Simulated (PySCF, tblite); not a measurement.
**SeN₂F₂, a complex of two parts: NMR shifts, interaction energy, infrared bands, spin-spin couplings and core binding energies**

Wanted: the NMR shifts, interaction energy, infrared bands, spin-spin couplings and core binding energies for `F[Se]F` with `N#N`.

Programs: tblite 0.8.0 and PySCF 2.14.0. All values are calculated, for the isolated system unless a continuum is named. Atoms count from 0, parts from 1.

## (1) The system as given

5 atoms, charge 0, multiplicity 1; geometry: rigid parts in contact. Parts: 1 = atoms 0–2, `F[Se]F`, charge 0; 2 = atoms 3–4, `N#N`, charge 0.

## (2) Search for minima with GFN2-xTB

Job settings and geometry (Å):

```
{"job": {"kind": "dock", "xc": "GFN2-xTB", "basis": "xTB"}, "charge": 0, "multiplicity": 1, "parts": [{"atoms": "0-2", "charge": 0, "multiplicity": 1}, {"atoms": "3-4", "charge": 0, "multiplicity": 1}]}
F     -1.370139    -0.107478    -0.116991
Se     0.178711     0.789849    -0.015065
F      1.191427    -0.682371     0.132056
N      0.059792    -0.677388    -3.331372
N      0.722870     0.006937    -2.785383
```

Level: GFN2-xTB search for minima from random contacts, gas phase.

Launch:

```console
$ OMP_NUM_THREADS=1 python cluster_run.py task.json out
```

One launch serves the whole session: the jobs run in the order shown.

Output:

```text
step      E/eV     max force
  0    -500.94446    0.168
  1    -500.94485    0.252
  2    -500.94724    0.265
  3    -500.95363    0.281
  4    -500.95537    0.210
  5    -500.95748    0.090
  6    -500.95768    0.074
  7    -500.95813    0.086
  8    -500.95916    0.190
  9    -500.96131    0.378
 10    -500.96453    0.581
 11    -500.96840    0.567
 12    -500.97181    0.180
 13    -500.97237    0.080
 14    -500.97250    0.080
 15    -500.97270    0.109
 16    -500.97321    0.163
 17    -500.97421    0.202
 18    -500.97575    0.197
 19    -500.97758    0.154
 20    -500.97842    0.078
 21    -500.97858    0.043
 22    -500.97867    0.032
 23    -500.97877    0.036
 24    -500.97890    0.044
 25    -500.97911    0.056
 26    -500.97944    0.063
 27    -500.97978    0.053
 28    -500.97997    0.031
 29    -500.98003    0.018
 30    -500.98005    0.019
 31    -500.98009    0.023
 32    -500.98013    0.027
 33    -500.98017    0.024
 34    -500.98018    0.007

distinct minima (kcal/mol above the one taken): 0.00 -5.77 -5.59
by PBE0-D3(BJ)/def2-SVP single points: 0.00 2.12 4.96
binding energy -4.562 kcal/mol
```

Step by step: (not every step is listed)

```
step  energy from step 0 (eV)  largest force (eV/Å)
   0                   0.0000                0.1678
   1                  -0.0004                0.2518
   2                  -0.0028                0.2644
   3                  -0.0092                0.2811
   4                  -0.0109                0.2100
   5                  -0.0130                0.0896
   6                  -0.0132                0.0741
   7                  -0.0137                0.0857
   8                  -0.0147                0.1899
  10                  -0.0201                0.5814
  12                  -0.0274                0.1799
  14                  -0.0280                0.0805
  16                  -0.0288                0.1633
  18                  -0.0313                0.1971
  20                  -0.0340                0.0783
  22                  -0.0342                0.0315
  24                  -0.0344                0.0446
  26                  -0.0350                0.0632
  28                  -0.0355                0.0308
  29                  -0.0356                0.0185
  30                  -0.0356                0.0185
  31                  -0.0356                0.0224
  32                  -0.0357                0.0275
  33                  -0.0357                0.0239
  34                  -0.0357                0.0071
```

Distances of close pairs at the start and the end, largest changes first:

```
  bond  before (Å)  after (Å)  change (Å)
Se1–F2       1.793      1.790      -0.003
F0–Se1       1.793      1.791      -0.002
 N3–N4       1.098      1.100      +0.001
```

Contacts between the parts in the structure taken on (a selection, picked against the atoms' radii; other short pairs can be missing):

```
   atoms  distance (Å)  kind (by distance and angle)  angle (°)
Se1···N4          2.69  inside the van der Waals sum          –
```

Minima and a leading contact of each: 0.00 kcal/mol, Se1···N4 2.69 Å (inside the van der Waals sum); -5.77 kcal/mol, Se1···N3 2.22 Å (chalcogen bond); -5.59 kcal/mol, Se1···N3 2.14 Å (chalcogen bond).

## (3) Optimising the geometry at PBE0-D3(BJ)/def2-SVPD

Job settings and geometry (Å):

```
{"job": {"xc": "PBE0", "basis": "def2-SVPD", "d3": "d3bj", "grid": 2, "kind": "geom", "shake": 0.01}, "charge": 0, "multiplicity": 1, "parts": [{"atoms": "0-2", "charge": 0, "multiplicity": 1}, {"atoms": "3-4", "charge": 0, "multiplicity": 1}]}
F     -1.277079    -0.148193    -0.418490
Se     0.205254     0.766393    -0.058038
F      1.221970    -0.691093     0.039520
N      0.006780    -0.677403    -3.078424
N      0.650687     0.043019    -2.622029
```

Output:

```text
step   0  E = -2709.59613556  max force = 0.073869
step   1  E = -2709.60730587  max force = 0.007974
step   2  E = -2709.60988228  max force = 0.002506
step   3  E = -2709.61035127  max force = 0.001611
step   4  E = -2709.61061122  max force = 0.000766
step   5  E = -2709.61068298  max force = 0.000375
step   6  E = -2709.61070229  max force = 0.000184
step   7  E = -2709.61070868  max force = 0.000155
optimisation converged
```

Wall time 29 s (1 thread of AMD EPYC 9R45, shared host); peak memory 0.57 GiB.

Step by step:

```
step  energy from step 0 (eV)  largest force component (eV/Å)
   0                   0.0000                          3.7985
   1                  -0.3040                          0.4100
   2                  -0.3741                          0.1289
   3                  -0.3868                          0.0828
   4                  -0.3939                          0.0394
   5                  -0.3959                          0.0193
   6                  -0.3964                          0.0095
   7                  -0.3966                          0.0080
```

Distances of close pairs at the start and the end, largest changes first:

```
  bond  before (Å)  after (Å)  change (Å)
 N3–N4       1.069      1.098      +0.029
Se1–F2       1.780      1.754      -0.026
F0–Se1       1.779      1.754      -0.024
```

The final coordinates are the input of the step that follows.

```
                         at the end point                value
  point group (found at 0.08 Å tolerance)                   C1
rotational constants (GHz, main isotopes)  5.196, 1.539, 1.374
                        dipole moment (D)                 2.09
```

Contacts at the end point (a selection, picked against the atoms' radii; other short pairs can be missing):

```
   atoms  distance (Å)  kind (by distance and angle)  angle (°)
Se1···N4          3.65     at van der Waals distance          –
```

Against the parts relaxed at this level the binding energy is -1.48 kcal/mol, without counterpoise.

## (4) NMR shieldings: PBE0/pcSseg-2

Job settings and geometry (Å):

```
{"job": {"kind": "nmr", "xc": "PBE0", "basis": "pcSseg-2"}, "charge": 0, "multiplicity": 1, "parts": [{"atoms": "0-2", "charge": 0, "multiplicity": 1}, {"atoms": "3-4", "charge": 0, "multiplicity": 1}]}
F     -1.301647    -0.009283    -0.193985
Se     0.122145     0.827365     0.398204
F      1.217165    -0.537393     0.274142
N     -0.050158    -0.783742    -3.235679
N      0.782614    -0.086363    -3.075024
```

Level: GIAO PBE0/pcSseg-2 NMR shielding, non-relativistic, gas phase.

Output:

```text
coarse grid: 28176 points
cycle   1  E = -2710.1859575032  dE = -6.422e-01  |g| = 1.212e+00  |ddm| = 2.024e+00
cycle   2  E = -2709.8829314557  dE =  3.030e-01  |g| = 1.789e+00  |ddm| = 1.105e+00
cycle   3  E = -2710.2863889545  dE = -4.035e-01  |g| = 3.310e-01  |ddm| = 8.242e-01
cycle   4  E = -2710.3032638793  dE = -1.687e-02  |g| = 8.760e-02  |ddm| = 1.605e-01
cycle   5  E = -2710.3037973884  dE = -5.335e-04  |g| = 3.143e-02  |ddm| = 3.472e-02
cycle   6  E = -2710.3039609247  dE = -1.635e-04  |g| = 1.072e-02  |ddm| = 1.600e-02
cycle   7  E = -2710.3039803545  dE = -1.943e-05  |g| = 1.044e-03  |ddm| = 4.597e-03
cycle   8  E = -2710.3039805402  dE = -1.857e-07  |g| = 3.008e-04  |ddm| = 9.437e-04
final grid: 58272 points
cycle   9  E = -2710.3040263910  dE = -2.853e-07  |g| = 5.389e-04  |ddm| = 9.146e-04
cycle  10  E = -2710.3040262700  dE =  1.211e-07  |g| = 1.026e-03  |ddm| = 6.427e-04
cycle  11  E = -2710.3040264366  dE = -1.667e-07  |g| = 5.581e-05  |ddm| = 4.172e-04
cycle  12  E = -2710.3040264370  dE = -3.538e-10  |g| = 1.755e-05  |ddm| = 3.647e-05
converged SCF energy = -2710.3040264370

GIAO shielding tensors (ppm)
atom      isotropic    diamagn.    paramagn.     s11        s22        s33       span
  0 F      378.912     467.351     -88.439    -22.277     72.724   1086.288   1108.565
  1 Se   -2024.975    2994.672   -5019.646  -4672.498  -1911.724    509.298   5181.796
  2 F      378.376     467.092     -88.716    -22.705     71.466   1086.366   1109.070
  3 N      -95.030     324.078    -419.109   -312.127   -310.715    337.750    649.877
  4 N      -93.680     325.888    -419.569   -310.050   -308.832    337.841    647.891

== part 1 alone, relaxed ==
coarse grid: 17936 points
cycle   1  E = -2600.7430693069  dE = -7.734e-01  |g| = 1.208e+00  |ddm| = 1.634e+00
cycle   2  E = -2600.4392211243  dE =  3.038e-01  |g| = 1.787e+00  |ddm| = 1.102e+00
cycle   3  E = -2600.8422960097  dE = -4.031e-01  |g| = 3.256e-01  |ddm| = 8.229e-01
cycle   4  E = -2600.8586851905  dE = -1.639e-02  |g| = 8.275e-02  |ddm| = 1.554e-01
cycle   5  E = -2600.8592460317  dE = -5.608e-04  |g| = 6.537e-03  |ddm| = 2.640e-02
cycle   6  E = -2600.8592489131  dE = -2.881e-06  |g| = 1.247e-03  |ddm| = 3.221e-03
final grid: 36288 points
cycle   7  E = -2600.8591852929  dE = -2.992e-07  |g| = 1.485e-03  |ddm| = 1.686e-03
cycle   8  E = -2600.8591846165  dE =  6.764e-07  |g| = 2.555e-03  |ddm| = 1.689e-03
cycle   9  E = -2600.8591856272  dE = -1.011e-06  |g| = 2.604e-04  |ddm| = 1.083e-03
cycle  10  E = -2600.8591856374  dE = -1.021e-08  |g| = 4.939e-05  |ddm| = 1.470e-04
cycle  11  E = -2600.8591856377  dE = -3.392e-10  |g| = 1.180e-05  |ddm| = 2.403e-05
converged SCF energy = -2600.8591856377

GIAO shielding tensors (ppm)
atom      isotropic    diamagn.    paramagn.     s11        s22        s33       span
  0 F      382.596     465.246     -82.650    -21.362     68.797   1100.353   1121.715
  1 Se   -2029.601    2992.731   -5022.331  -4646.125  -1948.991    506.314   5152.438
  2 F      382.738     465.246     -82.507    -21.809     69.500   1100.524   1122.332

== part 2 alone, relaxed ==
coarse grid: 2128 points
cycle   1  E = -109.4387644946  dE =  1.286e-01  |g| = 9.591e-02  |ddm| = 1.183e+00
cycle   2  E = -109.4401517596  dE = -1.387e-03  |g| = 4.611e-02  |ddm| = 1.054e-01
cycle   3  E = -109.4405592293  dE = -4.075e-04  |g| = 8.179e-03  |ddm| = 5.344e-02
cycle   4  E = -109.4405725251  dE = -1.330e-05  |g| = 5.026e-04  |ddm| = 6.744e-03
cycle   5  E = -109.4405725644  dE = -3.925e-08  |g| = 8.622e-05  |ddm| = 7.326e-04
final grid: 21984 points
cycle   6  E = -109.4443766591  dE = -9.826e-06  |g| = 2.317e-03  |ddm| = 9.162e-03
cycle   7  E = -109.4443773045  dE = -6.454e-07  |g| = 1.543e-03  |ddm| = 3.643e-03
cycle   8  E = -109.4443777890  dE = -4.845e-07  |g| = 2.174e-05  |ddm| = 1.558e-03
cycle   9  E = -109.4443777890  dE = -6.682e-11  |g| = 6.213e-06  |ddm| = 3.186e-05
converged SCF energy = -109.4443777890

GIAO shielding tensors (ppm)
atom      isotropic    diamagn.    paramagn.     s11        s22        s33       span
  0 N      -93.817     325.007    -418.824   -310.550   -310.550    339.648    650.199
  1 N      -93.817     325.007    -418.824   -310.550   -310.550    339.648    650.199
```

Run time: 17 s. Hardware: 1 thread of AMD EPYC 9R45, shared host; peak memory 0.78 GiB.

No reference compound was run at this level, so shieldings alone are listed.

```
atoms             environment  σ (ppm)
   F2   fluorine bonded to Se    378.4
   F0   fluorine bonded to Se    378.9
  Se1  selenium bonded to 2 F    -2025
   N3    nitrogen bonded to N    -95.0
   N4    nitrogen bonded to N    -93.7
```

The run also stored atomic charges by several schemes (e):

```
atoms  Mulliken    IAO  Hirshfeld  ESP fit
   F0     -0.29  -0.45      -0.17    -0.18
  Se1      0.58   0.90       0.35     0.36
   F2     -0.29  -0.45      -0.17    -0.17
   N3      0.01   0.00       0.00     0.02
   N4     -0.01   0.00      -0.01    -0.04
```

Mayer bond orders: F0–Se1 0.93, Se1–F2 0.93, N3–N4 2.73.

What binding changes (parts relaxed alone, same level, their own basis):

```
atom  σ alone (ppm)  σ in the cluster  shift on binding (ppm)
 Se1       -2029.60          -2024.97                   -4.63
  F2         382.74            378.38                   +4.36
  F0         382.60            378.91                   +3.68
  N3         -93.82            -95.03                   +1.21
  N4         -93.82            -93.68                   -0.14
```

[end of part 1 of 4]
